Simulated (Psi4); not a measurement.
# SiCl3O (SMILES [O][Si](Cl)(Cl)Cl): UB2PLYP/def2-SVP (density fitting for correlation)

Aim: the vertical ionisation energy of SiCl3O at UB2PLYP/def2-SVP (density fitting for correlation), from 2 runs. 

The calculation is run with Psi4 1.11.

5 further runs of the same task are left out: 3 that didn't finish, 2 set aside as unsound or not needed. Runs told in other sessions of the task aren't counted.

## 1. The system as given

The species is SiCl3O (5 atoms), meant as a doublet with charge 0. SMILES: `[O][Si](Cl)(Cl)Cl`. The coordinates come from a PBE0-D4/def2-TZVP relaxation.

Bond lengths: O1–Si2 1.645 Å, Si2–Cl3 2.018 Å, Si2–Cl4 2.020 Å, Si2–Cl5 2.018 Å. Angles: O1–Si2–Cl3 111.8°, O1–Si2–Cl4 100.7°, O1–Si2–Cl5 111.8°, Cl3–Si2–Cl4 111.9°, Cl3–Si2–Cl5 108.6°, Cl4–Si2–Cl5 111.9°.

## 2. A single-point energy at UB2PLYP/def2-SVP (density fitting for correlation)

Input file cl3osi.xyz:

```xyz
5
Cl3OSi
O      0.815000    -1.070800     1.039300
Si     0.038600    -0.018800     0.041000
Cl    -1.536500     0.855600     0.950500
Cl    -0.542800    -1.265500    -1.438700
Cl     1.275600     1.425900    -0.633600
```

Input file run_ase.py:

```python
import numpy as np
from ase.calculators.psi4 import Psi4
from ase.io import read

mol = read('cl3osi.xyz')
calc = Psi4(atoms=mol, method='b2plyp', basis='def2-SVP', memory='2200MB', num_threads=1, charge=0, multiplicity=2, label='psi4-calc', reference='uks')
calc.psi4.set_options({'puream': True, 'e_convergence': 1e-09, 'd_convergence': 1e-08, 'scf_type': 'pk', 'dft_radial_points': 99, 'dft_spherical_points': 590, 'num_frozen_docc': 21, 'maxiter': 100})
mol.calc = calc

print(f'energy: {mol.get_potential_energy():.6f} eV')
```

Started as:

```console
python run_ase.py
```

psi4-calc.dat:

```text
=> Loading Basis Set <=

    Name: DEF2-SVP
    Role: ORBITAL
    Keyword: BASIS

         ---------------------------------------------------------
                                   SCF
                              UKS Reference
                        1 Threads,   2098 MiB Core
         ---------------------------------------------------------

  ==> Geometry <==

    Molecular point group: c1
    Full point group: C1

    Geometry (in Angstrom), charge = 0, multiplicity = 2:

       Center              X                  Y                   Z               Mass
    ------------   -----------------  -----------------  -----------------  -----------------
         O            0.908960589290    -1.190864654291     1.183427625645    15.994914619570
         SI           0.132560589290    -0.138864654291     0.185127625645    27.976926534650
         CL          -1.442539410710     0.735535345709     1.094627625645    34.968852682000
         CL          -0.448839410710    -1.385564654291    -1.294572374355    34.968852682000
         CL           1.369560589290     1.305835345709    -0.489472374355    34.968852682000

  Running in c1 symmetry.

  Rotational constants: A =      0.06468  B =      0.06188  C =      0.04351 [cm^-1]
  Rotational constants: A =   1938.95967  B =   1855.08531  C =   1304.41234 [MHz]
  Nuclear repulsion =  433.997072395605301

  Charge       = 0
  Multiplicity = 2
  Electrons    = 73
  Nalpha       = 37
  Nbeta        = 36

  ==> Algorithm <==

  SCF Algorithm Type is PK.
  DIIS enabled.
  MOM disabled.
  Fractional occupation disabled.
  Guess Type is SAD.
  Energy threshold   = 1.00e-09
  Density threshold  = 1.00e-08
  Integral threshold = 1.00e-12

  ==> Primary Basis <==

  Basis Set: DEF2-SVP
    Blend: DEF2-SVP
    Number of shells: 38
    Number of basis functions: 86
    Number of Cartesian functions: 91
    Spherical Harmonics?: true
    Max angular momentum: 2

  ==> DFT Potential <==

   => LibXC <=

    Version 7.1.2

   => Composite Functional: B2PLYP <=

    B2PLYP Double Hybrid Exchange-Correlation Functional

    Deriv               =              1
    GGA                 =           TRUE
    Meta                =          FALSE

    Exchange Hybrid     =           TRUE
    MP2 Hybrid          =           TRUE

   => Exchange Functionals <=

    0.4700     XC_GGA_X_B88

   => Exact (HF) Exchange <=

    0.5300               HF

   => Correlation Functionals <=

    0.7300     XC_GGA_C_LYP

   => MP2 Correlation <=

    0.2700       MP2

   => LibXC Density Thresholds  <==

    XC_GGA_C_LYP:  1.00E-14
    XC_GGA_X_B88:  1.00E-15

   => Molecular Quadrature <=

    Radial Scheme          =       TREUTLER
    Pruning Scheme         =           NONE
    Nuclear Scheme         =       TREUTLER

    Blocking Scheme        =         OCTREE
    BS radius alpha        =              1
    Pruning alpha          =              1
    Radial Points          =             99
    Spherical Points       =            590
    Total Points           =         271523
    Total Blocks           =           2063
    Max Points             =            256
    Max Functions          =             81
    Weights Tolerance      =       1.00E-15

  ==> Integral Setup <==

  Using in-core PK algorithm.
   Calculation information:
      Number of atoms:                   5
      Number of AO shells:              38
      Number of primitives:             84
      Number of atomic orbitals:        91
      Number of basis functions:        86

      Integral cutoff                 1.00e-12
      Number of threads:                 1

  Performing in-core PK
  Using 13998822 doubles for integral storage.
  We computed 215496 shell quartets total.
  Whereas there are 274911 unique shell quartets.

  ==> DiskJK: Disk-Based J/K Matrices <==

    J tasked:                  Yes
    K tasked:                  Yes
    wK tasked:                  No
    Memory [MiB]:             1099
    Schwarz Cutoff:          1E-12

  Cached 100.0% of DFT collocation blocks in 0.463 [GiB].

  Minimum eigenvalue in the overlap matrix is 1.5987382123E-02.
  Reciprocal condition number of the overlap matrix is 4.4832003306E-03.
    Using symmetric orthogonalization.

  ==> Pre-Iterations <==

  SCF Guess: Superposition of Atomic Densities via on-the-fly atomic UHF (no occupation information).

   -------------------------
    Irrep   Nso     Nmo
   -------------------------
     A         86      86
   -------------------------
    Total      86      86
   -------------------------

  ==> Iterations <==

                        Total Energy        Delta E     RMS |[F,P]|

   @UKS iter SAD: -1743.73106808321882   -1.74373e+03   0.00000e+00
   @UKS iter   1: -1743.57638768234756    1.54680e-01   8.93585e-03 ADIIS/DIIS
   @UKS iter   2: -1741.96248691390906    1.61390e+00   2.26920e-02 ADIIS/DIIS
   @UKS iter   3: -1743.89575160371578   -1.93326e+00   5.35403e-03 ADIIS/DIIS
   @UKS iter   4: -1743.98666330864967   -9.09117e-02   2.00031e-03 ADIIS/DIIS
   @UKS iter   5: -1744.00038278481088   -1.37195e-02   7.33333e-04 ADIIS/DIIS
   @UKS iter   6: -1744.00272506852230   -2.34228e-03   1.34149e-04 ADIIS/DIIS
   @UKS iter   7: -1744.00280980731850   -8.47388e-05   3.93619e-05 DIIS
   @UKS iter   8: -1744.00282655249566   -1.67452e-05   1.76534e-05 DIIS
   @UKS iter   9: -1744.00283317946128   -6.62697e-06   1.17821e-05 DIIS
   @UKS iter  10: -1744.00283735121911   -4.17176e-06   7.73052e-06 DIIS
   @UKS iter  11: -1744.00284034121546   -2.99000e-06   4.46138e-06 DIIS
   @UKS iter  12: -1744.00284130286718   -9.61652e-07   1.40529e-06 DIIS
   @UKS iter  13: -1744.00284138344023   -8.05730e-08   2.98777e-07 DIIS
   @UKS iter  14: -1744.00284138470511   -1.26488e-09   9.58222e-08 DIIS
   @UKS iter  15: -1744.00284138480356   -9.84528e-11   3.69540e-08 DIIS
   @UKS iter  16: -1744.00284138484039   -3.68345e-11   2.92913e-08 DIIS
   @UKS iter  17: -1744.00284138486791   -2.75122e-11   2.76702e-08 DIIS
   @UKS iter  18: -1744.00284138488996   -2.20552e-11   2.68388e-08 DIIS
   @UKS iter  19: -1744.00284138496977   -7.98082e-11   2.55419e-08 DIIS
   @UKS iter  20: -1744.00284138534448   -3.74712e-10   1.80265e-08 DIIS
   @UKS iter  21: -1744.00284138564871   -3.04226e-10   6.72471e-09 DIIS
  Energy and wave function converged.

  ==> Post-Iterations <==

   Electrons on quadrature grid:
      Nalpha   =   36.9999993829 ; deviation = -6.171e-07
      Nbeta    =   35.9999993548 ; deviation = -6.452e-07
      Ntotal   =   72.9999987377 ; deviation = -1.262e-06

   @Spin Contamination Metric:   3.886495922E-03
   @S^2 Expected:                7.500000000E-01
   @S^2 Observed:                7.538864959E-01
   @S   Expected:                5.000000000E-01
   @S   Observed:                5.000000000E-01

    Orbital Energies [Eh]
    ---------------------

    Alpha Occupied:

       1A   -102.909919     2A   -102.907808     3A   -102.907764
       4A    -67.369306     5A    -19.821195     6A     -9.945139
       7A     -9.943134     8A     -9.943106     9A     -7.590292
      10A     -7.587992    11A     -7.587965    12A     -7.585539
      13A     -7.584796    14A     -7.583260    15A     -7.583230
      16A     -7.582902    17A     -7.582875    18A     -5.771358
      19A     -4.029955    20A     -4.029358    21A     -4.028875
      22A     -1.175118    23A     -0.999004    24A     -0.966263
      25A     -0.962607    26A     -0.625459    27A     -0.571616
      28A     -0.528032    29A     -0.526512    30A     -0.492475
      31A     -0.460554    32A     -0.435088    33A     -0.432473
      34A     -0.431556    35A     -0.408875    36A     -0.403215
      37A     -0.395133

    Alpha Virtual:

      38A      0.061821    39A      0.094654    40A      0.130293
      41A      0.133066    42A      0.173997    43A      0.357373
      44A      0.365035    45A      0.425402    46A      0.427221
      47A      0.458571    48A      0.554677    49A      0.559789
      50A      0.661415    51A      0.662790    52A      0.675688
      53A      0.771736    54A      0.814291    55A      0.840116
      56A      0.840216    57A      0.842722    58A      0.846828
      59A      0.847292    60A      0.848487    61A      0.861019
      62A      0.862147    63A      0.879868    64A      0.898759
      65A      0.909348    66A      0.930253    67A      1.037081
      68A      1.040713    69A      1.054843    70A      1.057782
      71A      1.076252    72A      1.106734    73A      1.114695
      74A      1.135452    75A      1.179571    76A      1.218611
      77A      1.253902    78A      1.392448    79A      1.469040
      80A      1.493882    81A      1.501433    82A      2.664687
      83A      2.664797    84A      2.769300    85A      2.826378
      86A      3.210683

    Beta Occupied:

       1A   -102.909327     2A   -102.907754     3A   -102.907711
       4A    -67.369617     5A    -19.791666     6A     -9.944567
       7A     -9.943084     8A     -9.943058     9A     -7.589190
      10A     -7.587929    11A     -7.587904    12A     -7.584476
      13A     -7.584177    14A     -7.583051    15A     -7.583022
      16A     -7.582908    17A     -7.582882    18A     -5.771781
      19A     -4.030360    20A     -4.029653    21A     -4.029498
      22A     -1.081800    23A     -0.991183    24A     -0.962883
      25A     -0.962219    26A     -0.615624    27A     -0.519744
      28A     -0.511868    29A     -0.506168    30A     -0.441538
      31A     -0.433759    32A     -0.429033    33A     -0.427334
      34A     -0.412195    35A     -0.397379    36A     -0.394580

    Beta Virtual:

      37A     -0.116110    38A      0.063358    39A      0.108800
      40A      0.132108    41A      0.152544    42A      0.174980
      43A      0.357926    44A      0.364849    45A      0.426365
      46A      0.444506    47A      0.463584    48A      0.556509
      49A      0.559380    50A      0.663055    51A      0.664116
      52A      0.683183    53A      0.774972    54A      0.815109
      55A      0.841494    56A      0.843177    57A      0.845778
      58A      0.847423    59A      0.847718    60A      0.849596
      61A      0.862902    62A      0.867756    63A      0.882088
      64A      0.910878    65A      0.912186    66A      0.942117
      67A      1.037446    68A      1.058640    69A      1.058671
      70A      1.063002    71A      1.076529    72A      1.119340
      73A      1.132386    74A      1.140622    75A      1.189950
      76A      1.259653    77A      1.268423    78A      1.406437
      79A      1.471685    80A      1.502716    81A      1.507460
      82A      2.756806    83A      2.762718    84A      2.840822
      85A      2.857592    86A      3.247522

    Final Occupation by Irrep:
              A
    DOCC [    36 ]
    SOCC [     1 ]
    NA   [    37 ]
    NB   [    36 ]

  @UKS Final Energy: -1744.00284138564871

   => Energetics <=

    Nuclear Repulsion Energy =            433.9970723956053007
    One-Electron Energy =               -3274.4641203052233323
    Two-Electron Energy =                1150.9915069968310490
    DFT Exchange-Correlation Energy =     -54.5273004728617323
    Empirical Dispersion Energy =           0.0000000000000000
    VV10 Nonlocal Energy =                  0.0000000000000000
    Total Energy =                      -1744.0028413856487077

  UHF NO Occupations:
  HONO-2 :   35  A 1.9994551
  HONO-1 :   36  A 1.9991902
  HONO-0 :   37  A 1.0000000
  LUNO+0 :   38  A 0.0008098
  LUNO+1 :   39  A 0.0005449
  LUNO+2 :   40  A 0.0003555
  LUNO+3 :   41  A 0.0002200

Computation Completed

Properties will be evaluated at   0.000000,   0.000000,   0.000000 [a0]

Properties computed using the SCF density matrix

 Multipole Moments:

 ------------------------------------------------------------------------------------
     Multipole            Electronic (a.u.)      Nuclear  (a.u.)        Total (a.u.)
 ------------------------------------------------------------------------------------

 L = 1.  Multiply by 2.5417464519 to convert [e a0] to [Debye]
 Dipole X            :         -0.6113338            0.4849472           -0.1263866
 Dipole Y            :          0.8440611           -0.6090961            0.2349651
 Dipole Z            :         -0.7808162            0.6408376           -0.1399785
 Magnitude           :                                                    0.3012908

 ------------------------------------------------------------------------------------

	total time  =         23 seconds =       0.38 minutes

   => Loading Basis Set <=

    Name: (DEF2-SVP AUX)
    Role: RIFIT
    Keyword: DF_BASIS_MP2

	 --------------------------------------------------------
	                          DF-MP2
	      2nd-Order Density-Fitted Moller-Plesset Theory
	              UMP2 Wavefunction,   1 Threads

	 --------------------------------------------------------

	 --------------------------------------------------------
	                 NBF =    86, NAUX =   296
	 --------------------------------------------------------
	   CLASS    FOCC     OCC    AOCC    AVIR     VIR    FVIR
	   ALPHA      21      37      16      49      49       0
	    BETA      21      36      15      50      50       0
	 --------------------------------------------------------

	-----------------------------------------------------------
	 ==================> DF-MP2 Energies <====================
	-----------------------------------------------------------
	 Reference Energy          =   -1744.0028413856487077 [Eh]
	 Singles Energy            =      -0.0000000000000000 [Eh]
	 Same-Spin Energy          =      -0.2080089779196084 [Eh]
	 Opposite-Spin Energy      =      -0.5492872984797197 [Eh]
	 Correlation Energy        =      -0.7572962763993281 [Eh]
	 Total Energy              =   -1744.7601376620480096 [Eh]
	-----------------------------------------------------------
	 ================> DF-SCS-MP2 Energies <==================
	-----------------------------------------------------------
	 SCS Same-Spin Scale       =       0.3333333333333333 [-]
	 SCS Opposite-Spin Scale   =       1.2000000000000000 [-]
	 SCS Same-Spin Energy      =      -0.0693363259732028 [Eh]
	 SCS Opposite-Spin Energy  =      -0.6591447581756636 [Eh]
	 SCS Correlation Energy    =      -0.7284810841488665 [Eh]
	 SCS Total Energy          =   -1744.7313224697975329 [Eh]
	-----------------------------------------------------------

    B2PLYP Energy Summary
    ---------------------
    DFT Reference Energy                  = -1744.0028413856487077
    Scaled MP2 Correlation                =    -0.2044699946278186
    @Final double-hybrid DFT total energy = -1744.2073113802764510

	total time  =          0 seconds =       0.00 minutes
```

On the terminal:

```text
energy: -47462.298456 eV
```

Wall time 26 s (1 thread of Intel Xeon Platinum 8259CL at 2.50GHz (Skylake/Cascade Lake), shared host); peak memory 0.81 GiB.

(Continued in part 2 of 2.)
